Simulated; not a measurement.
# CaCdPt: the cost of one run

Method: DFT PBE, scalar-relativistic, plane waves, PAW.

## Step 1: The starting structure

The structure is tetragonal, space group P4/nmm (No. 129). Conventional cell: a = 4.190 Å, b = 4.190 Å, c = 7.228 Å, α = 90.00°, β = 90.00°, γ = 90.00°. Around Ca (site symmetry 4mm) lie 4 Pt at 2.68 Å and 5 Cd at 3.02 to 3.09 Å. Cd (site symmetry 4mm) is surrounded by 5 Ca at 3.02 to 3.09 Å and 4 Pt at 3.30 Å. Around Pt (site symmetry -4m2) lie 4 Ca at 2.68 Å and 4 Pt at 2.96 Å.

As a file:

```
Ca Cd Pt
1.0
     4.18957    0.00000    0.00000
     0.00000    4.18957    0.00000
     0.00000    0.00000    7.22808
Ca Cd Pt
2 2 2
Direct
  0.50000 0.00000 0.23050
  0.00000 0.50000 0.76950
  0.50000 0.00000 0.64800
  0.00000 0.50000 0.35200
  0.00000 0.00000 0.00000
  0.50000 0.50000 0.00000
```

This is candidate A: LaSF type (P4/nmm, No. 129).

(A quick probe on a coarse mesh, which set the mesh and smearing, is not shown.)

## Step 3: Coarse relaxation (candidate A)

input.yaml

```yaml
crystal:
  lattice:
    - [4.1895655079, 0.0, 0.0]
    - [0.0, 4.1895655079, 0.0]
    - [0.0, 0.0, 7.2280842419]
  atoms:
    - { symbol: Ca, position: [0.5, 0.0, 0.2305] }
    - { symbol: Ca, position: [0.0, 0.5, 0.7695] }
    - { symbol: Cd, position: [0.5, 0.0, 0.648] }
    - { symbol: Cd, position: [0.0, 0.5, 0.352] }
    - { symbol: Pt, position: [0.0, 0.0, 0.0] }
    - { symbol: Pt, position: [0.5, 0.5, 0.0] }
basis:
  ecutwfc: 420
kpoints:
  mp_grid: { grid: [4, 4, 4] }
hamiltonian:
  xc: pbe
scf:
  occupations: { method: gaussian, width: 0.1 }
  lower_state_search: "off"
output:
  forces: true
  stress: true
  eigenvalues: true
relax:
  adjacent_minimum: "off"
  f_tol: 0.04
  max_steps: 70
  cell: { stress_tol: 0.4 }
```

The run is started by

```console
$ dft run input.yaml --threads 1 --pin off --max-ram 2560MiB --backend cpu --events-out ev --progress --plain --runs-dir out
```

Q: Estimate wall time and peak memory on 1 thread of Arm Neoverse V2, shared host.

About 1.9 min, with a peak of 0.46 GiB.
